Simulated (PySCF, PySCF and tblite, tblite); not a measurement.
**C₉H₈O₂: a path driven as a shift of bonds, and NMR exchange**

Aim: the barrier and rate of a shift of bonds in C₉H₈O₂ (`O=C(O)C1=C[C@@H]2C=C[C@@H]3[C@H]1[C@H]23`), and what it does to NMR lines.

Programs: PySCF 2.14.0 with density-fitted response routines of our own, and tblite 0.8.0. All values are computed, except where a source is named. Atoms count from 0 throughout.

## 1. The starting structure

19 atoms, charge 0, multiplicity 1; geometry from: force field or distance geometry start.

Bonds of the start (Å): C10–H18 1.08, C1–C3 1.47, C1–O2 1.35, C3–C4 1.35, C3–C9 1.50, C4–C5 1.52, C4–H12 1.08, C5–C10 1.53, C5–C6 1.52, C5–H13 1.09, C6–C7 1.35, C6–H14 1.07, C7–C8 1.48, C7–H15 1.08, C8–C10 1.50, C8–C9 1.53, C8–H16 1.09, C9–C10 1.50, C9–H17 1.08, O0–C1 1.22, O2–H11 0.97.

## 2. GFN2-xTB relaxation, start minimum

The job: settings as JSON, then the geometry in Å.

```
{"job": {"xc": "GFN2-xTB", "basis": "xTB", "kind": "relax"}, "charge": 0, "multiplicity": 1}
O      2.937300    -1.259000    -1.221400
C      2.416400    -0.496700    -0.420900
O      3.163400     0.395200     0.270200
C      0.997800    -0.425900    -0.040900
C      0.107500    -1.287900    -0.586700
C     -1.287500    -0.949900    -0.096300
C     -1.894100     0.065900    -1.050800
C     -1.593500     1.310700    -0.608300
C     -0.865700     1.331600     0.679400
C      0.381300     0.490700     0.967200
C     -0.988700    -0.089400     1.136700
H      4.056800     0.255600    -0.074100
H      0.323700    -2.031200    -1.333000
H     -1.909400    -1.810500     0.131000
H     -2.415900    -0.176000    -1.958800
H     -1.882900     2.214700    -1.119900
H     -1.132900     2.127800     1.373700
H      0.968100     0.707000     1.847600
H     -1.391400    -0.363200     2.097900
```

Launch:

```
$ OMP_NUM_THREADS=1 python ens_run.py task.json out
```

The driver reads the study from task.json and runs its stages one after another.

Log:

```text
step      E/eV     max force
  0    -855.00366    1.581
  1    -855.10211    1.056
  2    -855.17618    0.630
  3    -855.23554    0.528
  4    -855.26997    0.666
  5    -855.29847    0.393
  6    -855.31906    0.412
  7    -855.33383    0.308
  8    -855.34827    0.287
  9    -855.36296    0.301
 10    -855.37441    0.228
 11    -855.38270    0.229
 12    -855.38922    0.234
 13    -855.39722    0.260
 14    -855.40712    0.267
 15    -855.41539    0.201
 16    -855.42019    0.122
 17    -855.42301    0.115
 18    -855.42560    0.105
 19    -855.42805    0.111
 20    -855.42995    0.090
 21    -855.43138    0.078
 22    -855.43266    0.084
 23    -855.43389    0.078
 24    -855.43503    0.108
 25    -855.43620    0.131
 26    -855.43763    0.123
 27    -855.43951    0.115
 28    -855.44178    0.135
 29    -855.44412    0.126
 30    -855.44621    0.127
 31    -855.44783    0.098
 32    -855.44901    0.077
 33    -855.44996    0.072
 34    -855.45072    0.067
 35    -855.45128    0.063
 36    -855.45162    0.036
 37    -855.45179    0.032
 38    -855.45189    0.029
 39    -855.45197    0.026
 40    -855.45207    0.021
 41    -855.45216    0.022
 42    -855.45223    0.021
 43    -855.45229    0.025
 44    -855.45236    0.026
 45    -855.45245    0.024
 46    -855.45254    0.030
 47    -855.45262    0.028
 48    -855.45271    0.027
 49    -855.45279    0.022
 50    -855.45287    0.023
 51    -855.45292    0.020
 52    -855.45295    0.013
 53    -855.45298    0.010
 54    -855.45301    0.013
 55    -855.45303    0.014
 56    -855.45305    0.012
 57    -855.45308    0.010
 58    -855.45311    0.011
 59    -855.45313    0.014
 60    -855.45316    0.012
 61    -855.45319    0.011
 62    -855.45322    0.013
 63    -855.45325    0.013
 64    -855.45327    0.012
 65    -855.45329    0.012
 66    -855.45331    0.011
 67    -855.45333    0.011
 68    -855.45335    0.012
 69    -855.45336    0.012
 70    -855.45338    0.013
 71    -855.45340    0.013
 72    -855.45342    0.015
 73    -855.45344    0.013
 74    -855.45346    0.010
 75    -855.45348    0.009
 76    -855.45349    0.010
 77    -855.45351    0.007
 78    -855.45352    0.007
 79    -855.45353    0.007
 80    -855.45353    0.007
 81    -855.45354    0.006
 82    -855.45355    0.006
 83    -855.45356    0.006
 84    -855.45356    0.006
 85    -855.45357    0.007
 86    -855.45358    0.006
 87    -855.45359    0.004
 88    -855.45359    0.004
 89    -855.45359    0.003
```

Relaxing gained 0.450 eV and moved the atoms by 0.20 Å on average (rms).

## 3. Relaxed scan, to the middle

The job: settings as JSON, then the geometry in Å.

```
{"job": {"xc": "GFN2-xTB", "basis": "xTB", "coordinate": [["d", [9, 8], 1], ["d", [4, 6], -1]], "kind": "drive"}, "charge": 0, "multiplicity": 1}
O      2.810771    -1.107875    -1.324375
C      2.316560    -0.420547    -0.463261
O      3.032613     0.499551     0.211885
C      0.923275    -0.481281    -0.028567
C     -0.022523    -1.275482    -0.572759
C     -1.367670    -0.988875     0.027533
C     -1.732950     0.024789    -1.034280
C     -1.392359     1.256981    -0.645951
C     -0.867838     1.246501     0.715392
C      0.349833     0.332451     1.045484
C     -1.056928    -0.140342     1.260645
H      3.946715     0.498190    -0.111393
H      0.124133    -1.937503    -1.407089
H     -2.042067    -1.830779     0.152339
H     -2.108749    -0.268735    -1.997641
H     -1.478150     2.154726    -1.231777
H     -0.950740     2.131262     1.328048
H      0.988437     0.678102     1.842902
H     -1.482164    -0.361884     2.225402
```

Log:

```text
point  coordinate     E/eV
  0     -0.497     -855.42740
  1     -0.340     -855.36156
  2     -0.168     -855.31352
  3     -0.001     -855.30166
```

The highest point is number 3, 2.9 kcal/mol above the first.

## 4. Relaxed scan, from the middle, back

The job: settings as JSON, then the geometry in Å.

```
{"job": {"xc": "GFN2-xTB", "basis": "xTB", "coordinate": [["d", [9, 8], 1], ["d", [4, 6], -1]], "kind": "drive"}, "charge": 0, "multiplicity": 1}
O      2.704587    -1.002531    -1.427929
C      2.257136    -0.377094    -0.492499
O      3.034186     0.457376     0.237279
C      0.895365    -0.444332    -0.010054
C     -0.152872    -1.099518    -0.685131
C     -1.409623    -1.028344     0.120006
C     -1.479808    -0.095240    -1.058614
C     -1.346924     1.226855    -0.627692
C     -0.969186     1.247850     0.716925
C      0.362760     0.252116     1.091903
C     -1.067605    -0.136644     1.296192
H      3.935164     0.441047    -0.118758
H      0.025163    -1.805844    -1.476578
H     -2.080214    -1.866986     0.231381
H     -1.899438    -0.373947    -2.009807
H     -1.379969     2.089299    -1.267574
H     -0.949185     2.139868     1.318206
H      0.980273     0.703923     1.848387
H     -1.483073    -0.318513     2.274515
```

Log:

```text
point  coordinate     E/eV
  0     -0.084     -855.30551
  1     -0.168     -855.31469
  2     -0.254     -855.33306
  3     -0.340     -855.36220
  4     -0.422     -855.39791
  5     -0.496     -855.42707
  6     -0.568     -855.44520
  7     -0.639     -855.45141
```

## 5. Relaxed scan, from the middle, on

job is that of step 4.

Log:

```text
point  coordinate     E/eV
  0      0.080     -855.30254
  1      0.166     -855.31304
  2      0.252     -855.33027
  3      0.339     -855.35880
  4      0.422     -855.39450
  5      0.496     -855.42371
  6      0.568     -855.44185
  7      0.640     -855.45113
```

## 6. Nudged elastic band, leg 1

The job: settings as JSON, then the geometry in Å.

```
{"job": {"xc": "GFN2-xTB", "basis": "xTB", "kind": "neb"}, "charge": 0, "multiplicity": 1}
O      2.803261    -1.109073    -1.331752
C      2.312277    -0.423768    -0.467194
O      3.032780     0.488979     0.212996
C      0.918857    -0.481152    -0.032844
C     -0.028506    -1.271338    -0.580130
C     -1.372885    -0.984855     0.021851
C     -1.736615     0.034620    -1.034968
C     -1.393870     1.264407    -0.640894
C     -0.869040     1.246638     0.720216
C      0.347540     0.329103     1.044945
C     -1.059860    -0.142525     1.258793
H      3.947096     0.484248    -0.109660
H      0.117279    -1.930251    -1.417087
H     -2.048855    -1.826197     0.142632
H     -2.113018    -0.253844    -1.999608
H     -1.477917     2.165169    -1.222278
H     -0.950620     2.128515     1.337340
H      0.987068     0.670286     1.843564
H     -1.484310    -0.367741     2.223010
```

Log:

```text
image   E - E0 / eV
  0       0.0000
  1       0.0142
  2       0.1139
  3       0.1516
  4       0.0289
  5       0.0065
  6       0.0013
```

The highest point is number 3, 3.5 kcal/mol above the first.

## 7. Saddle search, leg 1

The job: settings as JSON, then the geometry in Å.

```
{"job": {"xc": "GFN2-xTB", "basis": "xTB", "kind": "saddle"}, "charge": 0, "multiplicity": 1}
O      2.707412    -0.996751    -1.433855
C      2.262206    -0.381019    -0.490060
O      3.045442     0.440308     0.248789
C      0.897680    -0.447345    -0.011770
C     -0.152425    -1.096511    -0.689213
C     -1.409538    -1.022528     0.116319
C     -1.480937    -0.085530    -1.058978
C     -1.345390     1.233379    -0.622616
C     -0.960053     1.247520     0.722294
C      0.361917     0.250899     1.090440
C     -1.067680    -0.138956     1.297375
H      3.945185     0.428379    -0.111842
H      0.025933    -1.813417    -1.471136
H     -2.082115    -1.859140     0.227044
H     -1.915182    -0.356993    -2.005479
H     -1.382755     2.099128    -1.258379
H     -0.945450     2.139508     1.324498
H      0.980562     0.690219     1.852702
H     -1.484813    -0.331149     2.273867
```

Log:

```text
step      E/eV     max force
  0    -855.30197   0.0569
  1    -855.30392   0.2149
  2    -855.30354   0.0368
  3    -855.30424   0.1290
  4    -855.30405   0.0355
  5    -855.30438   0.0307
  6    -855.30440   0.0014
lowest wavenumbers (cm-1): -186.9 71.2 109.9 156.5 348.2 364.2
```

Point group C1; 1 imaginary mode, 187i cm⁻¹, carried by C8, C6, C9, C4. Steps downhill from it reached both ends.

## 8. Shieldings, start: revPBE/pcSseg-1

The job: settings as JSON, then the geometry in Å.

```
{"job": {"kind": "nmr", "xc": "revPBE", "basis": "pcSseg-1", "pop": false}, "charge": 0, "multiplicity": 1}
O      2.810771    -1.107875    -1.324375
C      2.316560    -0.420547    -0.463261
O      3.032613     0.499551     0.211885
C      0.923275    -0.481281    -0.028567
C     -0.022523    -1.275482    -0.572759
C     -1.367670    -0.988875     0.027533
C     -1.732950     0.024789    -1.034280
C     -1.392359     1.256981    -0.645951
C     -0.867838     1.246501     0.715392
C      0.349833     0.332451     1.045484
C     -1.056928    -0.140342     1.260645
H      3.946715     0.498190    -0.111393
H      0.124133    -1.937503    -1.407089
H     -2.042067    -1.830779     0.152339
H     -2.108749    -0.268735    -1.997641
H     -1.478150     2.154726    -1.231777
H     -0.950740     2.131262     1.328048
H      0.988437     0.678102     1.842902
H     -1.482164    -0.361884     2.225402
```

Log:

```text
coarse grid: 16912 points
cycle   1  E = -497.6426218434  dE =  2.026e+00  |g| = 1.071e+00  |ddm| = 4.361e+00
cycle   2  E = -496.7514569079  dE =  8.912e-01  |g| = 2.306e+00  |ddm| = 3.600e+00
cycle   3  E = -497.7768609824  dE = -1.025e+00  |g| = 6.728e-01  |ddm| = 3.027e+00
cycle   4  E = -497.8663432632  dE = -8.948e-02  |g| = 1.352e-01  |ddm| = 6.249e-01
cycle   5  E = -497.8682972892  dE = -1.954e-03  |g| = 7.425e-02  |ddm| = 1.447e-01
cycle   6  E = -497.8694004294  dE = -1.103e-03  |g| = 3.179e-02  |ddm| = 1.059e-01
cycle   7  E = -497.8696065695  dE = -2.061e-04  |g| = 1.482e-02  |ddm| = 4.430e-02
cycle   8  E = -497.8696636528  dE = -5.708e-05  |g| = 3.080e-03  |ddm| = 1.671e-02
cycle   9  E = -497.8696656378  dE = -1.985e-06  |g| = 9.844e-04  |ddm| = 4.030e-03
final grid: 166264 points
cycle  10  E = -497.9736563985  dE = -3.957e-05  |g| = 2.229e-02  |ddm| = 9.281e-02
cycle  11  E = -497.9732337788  dE =  4.226e-04  |g| = 5.030e-02  |ddm| = 7.308e-02
cycle  12  E = -497.9737428288  dE = -5.090e-04  |g| = 9.167e-03  |ddm| = 5.485e-02
cycle  13  E = -497.9737599208  dE = -1.709e-05  |g| = 1.055e-03  |ddm| = 7.715e-03
cycle  14  E = -497.9737600896  dE = -1.688e-07  |g| = 5.179e-04  |ddm| = 1.306e-03
cycle  15  E = -497.9737601403  dE = -5.073e-08  |g| = 2.043e-04  |ddm| = 6.943e-04
cycle  16  E = -497.9737601501  dE = -9.784e-09  |g| = 8.052e-05  |ddm| = 2.598e-04
cycle  17  E = -497.9737601515  dE = -1.462e-09  |g| = 2.546e-05  |ddm| = 9.157e-05
cycle  18  E = -497.9737601517  dE = -1.423e-10  |g| = 9.178e-06  |ddm| = 2.827e-05
converged SCF energy = -497.9737601517

GIAO shielding tensors (ppm)
atom      isotropic    diamagn.    paramagn.     s11        s22        s33       span
  0 O      -67.800     402.238    -470.038   -253.789   -207.679    258.068    511.858
  1 C       20.943     244.177    -223.233    -72.960     63.467     72.324    145.284
  2 O      117.776     388.796    -271.020    -13.340    127.779    238.888    252.228
  3 C       59.016     251.683    -192.668     -7.446     52.953    131.540    138.985
  4 C       43.472     247.217    -203.745    -38.137     23.244    145.310    183.448
  5 C      124.265     249.060    -124.795    109.721    125.748    137.326     27.605
  6 C       56.335     252.671    -196.336    -24.213     44.077    149.141    173.354
  7 C       55.751     245.807    -190.056    -26.187     43.831    149.610    175.798
  8 C      135.157     248.547    -113.390     91.584    140.882    173.004     81.420
  9 C      135.724     242.167    -106.443     95.142    138.268    173.761     78.619
 10 C      129.504     248.777    -119.273     88.644    120.348    179.521     90.877
 11 H       26.195      28.437      -2.242     20.831     23.806     33.949     13.119
 12 H       24.980      32.628      -7.648     21.900     25.765     27.275      5.375
 13 H       28.619      32.053      -3.434     24.079     25.527     36.251     12.171
 14 H       26.034      31.254      -5.221     22.371     26.701     29.028      6.657
 15 H       26.439      29.972      -3.532     23.814     26.210     29.294      5.479
 16 H       28.546      30.955      -2.409     22.549     26.939     36.149     13.599
 17 H       28.166      31.290      -3.124     22.108     27.243     35.149     13.041
 18 H       28.785      32.525      -3.739     23.113     26.416     36.826     13.714
```

Wall time 1.9 min (1 thread of Arm Neoverse N1, shared host); peak memory 0.86 GiB.

This run: HOMO -5.66 eV, LUMO -2.02 eV; dipole 2.30 D.

## 9. Shieldings, saddle of leg 1: revPBE/pcSseg-1

The job: settings as JSON, then the geometry in Å.

```
{"job": {"kind": "nmr", "xc": "revPBE", "basis": "pcSseg-1", "pop": false}, "charge": 0, "multiplicity": 1}
O      2.680220    -0.919030    -1.490109
C      2.257202    -0.364070    -0.500296
O      3.063308     0.384448     0.289071
C      0.897597    -0.437789    -0.012182
C     -0.152398    -1.091971    -0.688559
C     -1.405260    -1.025915     0.123894
C     -1.480586    -0.096196    -1.056560
C     -1.351864     1.227828    -0.626787
C     -0.972403     1.251225     0.716435
C      0.365587     0.254155     1.091796
C     -1.064163    -0.132683     1.298826
H      3.959725     0.374116    -0.078874
H      0.028065    -1.805960    -1.472885
H     -2.070461    -1.867720     0.236606
H     -1.912083    -0.375145    -2.002042
H     -1.391678     2.088148    -1.269366
H     -0.954128     2.144482     1.316225
H      0.982196     0.708640     1.846918
H     -1.478877    -0.316562     2.277890
```

Log:

```text
coarse grid: 16912 points
cycle   1  E = -497.6330505037  dE =  2.104e+00  |g| = 1.059e+00  |ddm| = 4.378e+00
cycle   2  E = -496.7223460265  dE =  9.107e-01  |g| = 2.293e+00  |ddm| = 3.761e+00
cycle   3  E = -497.7488574611  dE = -1.027e+00  |g| = 7.036e-01  |ddm| = 3.222e+00
cycle   4  E = -497.8496286663  dE = -1.008e-01  |g| = 1.357e-01  |ddm| = 7.036e-01
cycle   5  E = -497.8495489054  dE =  7.976e-05  |g| = 1.147e-01  |ddm| = 2.165e-01
cycle   6  E = -497.8523684139  dE = -2.820e-03  |g| = 5.405e-02  |ddm| = 1.972e-01
cycle   7  E = -497.8532035029  dE = -8.351e-04  |g| = 1.701e-02  |ddm| = 7.831e-02
cycle   8  E = -497.8532717586  dE = -6.826e-05  |g| = 4.356e-03  |ddm| = 2.435e-02
cycle   9  E = -497.8532759125  dE = -4.154e-06  |g| = 1.945e-03  |ddm| = 6.694e-03
final grid: 166264 points
cycle  10  E = -497.9561771453  dE = -1.673e-05  |g| = 2.491e-02  |ddm| = 1.002e-01
cycle  11  E = -497.9555630111  dE =  6.141e-04  |g| = 5.938e-02  |ddm| = 9.172e-02
cycle  12  E = -497.9562793684  dE = -7.164e-04  |g| = 1.144e-02  |ddm| = 7.025e-02
cycle  13  E = -497.9563068222  dE = -2.745e-05  |g| = 1.308e-03  |ddm| = 1.062e-02
cycle  14  E = -497.9563069681  dE = -1.459e-07  |g| = 9.054e-04  |ddm| = 2.141e-03
cycle  15  E = -497.9563071852  dE = -2.171e-07  |g| = 3.627e-04  |ddm| = 1.567e-03
cycle  16  E = -497.9563072221  dE = -3.695e-08  |g| = 5.971e-05  |ddm| = 4.947e-04
cycle  17  E = -497.9563072227  dE = -5.889e-10  |g| = 2.772e-05  |ddm| = 8.849e-05
converged SCF energy = -497.9563072227

GIAO shielding tensors (ppm)
atom      isotropic    diamagn.    paramagn.     s11        s22        s33       span
  0 O      -60.361     402.948    -463.309   -246.194   -187.315    252.425    498.618
  1 C       22.231     245.019    -222.788    -66.572     62.251     71.014    137.586
  2 O      127.225     388.646    -261.421      0.685    125.971    255.019    254.334
  3 C       73.681     248.165    -174.484     32.362     48.584    140.097    107.735
  4 C      107.625     245.015    -137.390     44.272    120.775    157.829    113.556
  5 C      128.903     248.375    -119.473    103.310    124.289    159.109     55.799
  6 C      112.071     251.374    -139.303     45.409    123.729    167.077    121.668
  7 C       58.172     244.522    -186.351      4.386     13.001    157.128    152.742
  8 C      110.427     250.825    -140.398     42.787    122.586    165.907    123.119
  9 C      107.542     244.915    -137.372     43.169    118.725    160.732    117.563
 10 C      128.266     248.090    -119.823    102.831    122.703    159.265     56.434
 11 H       26.639      28.723      -2.084     21.064     23.857     34.996     13.932
 12 H       26.421      32.052      -5.631     20.059     26.754     32.451     12.391
 13 H       29.036      32.354      -3.318     23.167     25.968     37.972     14.806
 14 H       27.233      31.355      -4.122     20.621     27.055     34.023     13.403
 15 H       27.169      30.109      -2.940     23.023     26.452     32.030      9.007
 16 H       27.167      31.176      -4.009     20.665     27.155     33.682     13.017
 17 H       26.557      31.780      -5.223     20.205     27.104     32.363     12.158
 18 H       29.030      32.263      -3.233     23.164     25.964     37.963     14.798
```

It took 1.8 min on 1 thread of Arm Neoverse N1, shared host; peak memory 0.88 GiB.

In short: HOMO -5.06 eV, LUMO -2.25 eV; dipole 2.82 D.

(Continued in part 2 of 2.)
